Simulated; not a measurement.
# H on a ZrC(100) slab cut from the Fm-3m phase: a line through an energy map

Program: an electronic-structure code. Level of theory: DFT PBE, scalar-relativistic, plane waves, PAW. These are calculated values, not measurements.

## (1) The starting structure

The structure is orthorhombic, space group Pmm2 (No. 25). The conventional cell has a = 6.659 Å, b = 6.659 Å, c = 20.114 Å, α = 90.00°, β = 90.00°, γ = 90.00°. Zr (site symmetry m) has 5 C at 2.28 to 2.35 Å as nearest neighbours. Around C (site symmetry m) lie 5 Zr at 2.28 to 2.35 Å. Zr (site symmetry m) is surrounded by 6 C at 2.28 to 2.35 Å. Around C (site symmetry m) lie 6 Zr at 2.27 to 2.35 Å.

As a file:

```cif
data_structure
_symmetry_space_group_name_H-M 'Pmm2'
_symmetry_Int_Tables_number 25
_cell_length_a 6.6590
_cell_length_b 6.6590
_cell_length_c 20.1141
_cell_angle_alpha 90.000
_cell_angle_beta 90.000
_cell_angle_gamma 90.000
_cell_volume 891.90
loop_
_atom_site_label
_atom_site_type_symbol
_atom_site_symmetry_multiplicity
_atom_site_Wyckoff_symbol
_atom_site_fract_x
_atom_site_fract_y
_atom_site_fract_z
_atom_site_occupancy
Zr1 Zr 2 e 0.75000 0.00000 0.19887 1
Zr2 Zr 2 f 0.75000 0.50000 0.19887 1
C1 C 2 g 0.00000 0.25000 0.19887 1
C2 C 2 h 0.50000 0.25000 0.19887 1
Zr3 Zr 2 g 0.00000 0.25000 0.31244 1
Zr4 Zr 2 h 0.50000 0.25000 0.31244 1
C3 C 2 e 0.75000 0.00000 0.31214 1
C4 C 2 f 0.75000 0.50000 0.31214 1
Zr5 Zr 2 e 0.75000 0.00000 0.42477 1
Zr6 Zr 2 f 0.75000 0.50000 0.42477 1
C5 C 2 g 0.00000 0.25000 0.42826 1
C6 C 2 h 0.50000 0.25000 0.42826 1
H1 H 1 b 0.00000 0.50000 0.48768 1
```

This is the start of the line's first point, built on a substrate relaxed beforehand with the same method.

## (2) The scan

Atoms count from 1 in the order of the input.

H is moved over the surface cell; relaxed at each place: the height of the adsorbate's atoms; substrate rigid; the origin of the map has the adsorbate above C21.

The axes are (1) position of H25 along the first surface vector, from above C21: 8 values from 0.000 to 0.875, periodic; (2) position of H25 along the second surface vector, from above C21: 8 values from 0.000 to 0.875, periodic.

Relaxed at each point: the height of the adsorbate's atoms; substrate rigid. Points are written as (first, second).

The two vectors of the plane (Å): (3.329, 0.000, 0.000); (0.000, 3.329, 0.000).

## (3) The run at (0/8, 4/8) of the map's two axes

The input, input.yaml:

```yaml
crystal:
  lattice:
    - [6.6589726739, 0.0, 0.0]
    - [0.0, 6.6589726739, 0.0]
    - [0.0, 0.0, 20.1141117803]
  atoms:
    - { symbol: Zr, position: [0.0, 0.0, 0.198865356] }
    - { symbol: Zr, position: [0.0, 0.5, 0.198865356] }
    - { symbol: Zr, position: [0.5, 0.0, 0.198865356] }
    - { symbol: Zr, position: [0.5, 0.5, 0.198865356] }
    - { symbol: C, position: [0.25, 0.25, 0.198865356] }
    - { symbol: C, position: [0.25, 0.75, 0.198865356] }
    - { symbol: C, position: [0.75, 0.25, 0.198865356] }
    - { symbol: C, position: [0.75, 0.75, 0.198865356] }
    - { symbol: Zr, position: [0.25, 0.25, 0.3124377509] }
    - { symbol: Zr, position: [0.25, 0.75, 0.3124377509] }
    - { symbol: Zr, position: [0.75, 0.25, 0.3124377509] }
    - { symbol: Zr, position: [0.75, 0.75, 0.3124377509] }
    - { symbol: C, position: [0.0, 0.0, 0.312136149] }
    - { symbol: C, position: [0.0, 0.5, 0.312136149] }
    - { symbol: C, position: [0.5, 0.0, 0.312136149] }
    - { symbol: C, position: [0.5, 0.5, 0.312136149] }
    - { symbol: Zr, position: [0.0, 0.0, 0.4247693893] }
    - { symbol: Zr, position: [0.0, 0.5, 0.4247693893] }
    - { symbol: Zr, position: [0.5, 0.0, 0.4247693893] }
    - { symbol: Zr, position: [0.5, 0.5, 0.4247693893] }
    - { symbol: C, position: [0.25, 0.25, 0.4282621015] }
    - { symbol: C, position: [0.25, 0.75, 0.4282621015] }
    - { symbol: C, position: [0.75, 0.25, 0.4282621015] }
    - { symbol: C, position: [0.75, 0.75, 0.4282621015] }
    - { symbol: H, position: [0.25, 0.5, 0.4876782425] }
basis:
  ecutwfc: 420
kpoints:
  mp_grid: { grid: [4, 4, 1] }
hamiltonian:
  xc: pbe
scf:
  occupations: { method: gaussian, width: 0.1 }
output:
  forces: true
  eigenvalues: true
relax:
  adjacent_minimum: "off"
  f_tol: 0.025
  max_steps: 16
  constraints:
    - { sites: [0, 1, 2, 3, 4, 5, 6, 7, 8, 9, 10, 11, 12, 13, 14, 15, 16, 17, 18, 19, 20, 21, 22, 23] }
    - { sites: [24], fix: xy }
efield:
  axis: 3
  dipole_correction: true
  ramp_width: 0.04
```

Command:

```bash
> dft run input.yaml --threads 4 --pin off --max-ram 12288MiB --backend cpu --events-out ev --progress --plain --runs-dir out
```

**Question.** How long does this run take on 4 threads of Intel Xeon at 2.70GHz, shared host, and how much memory does it need?

About 87 s, with a peak of 2.5 GiB.
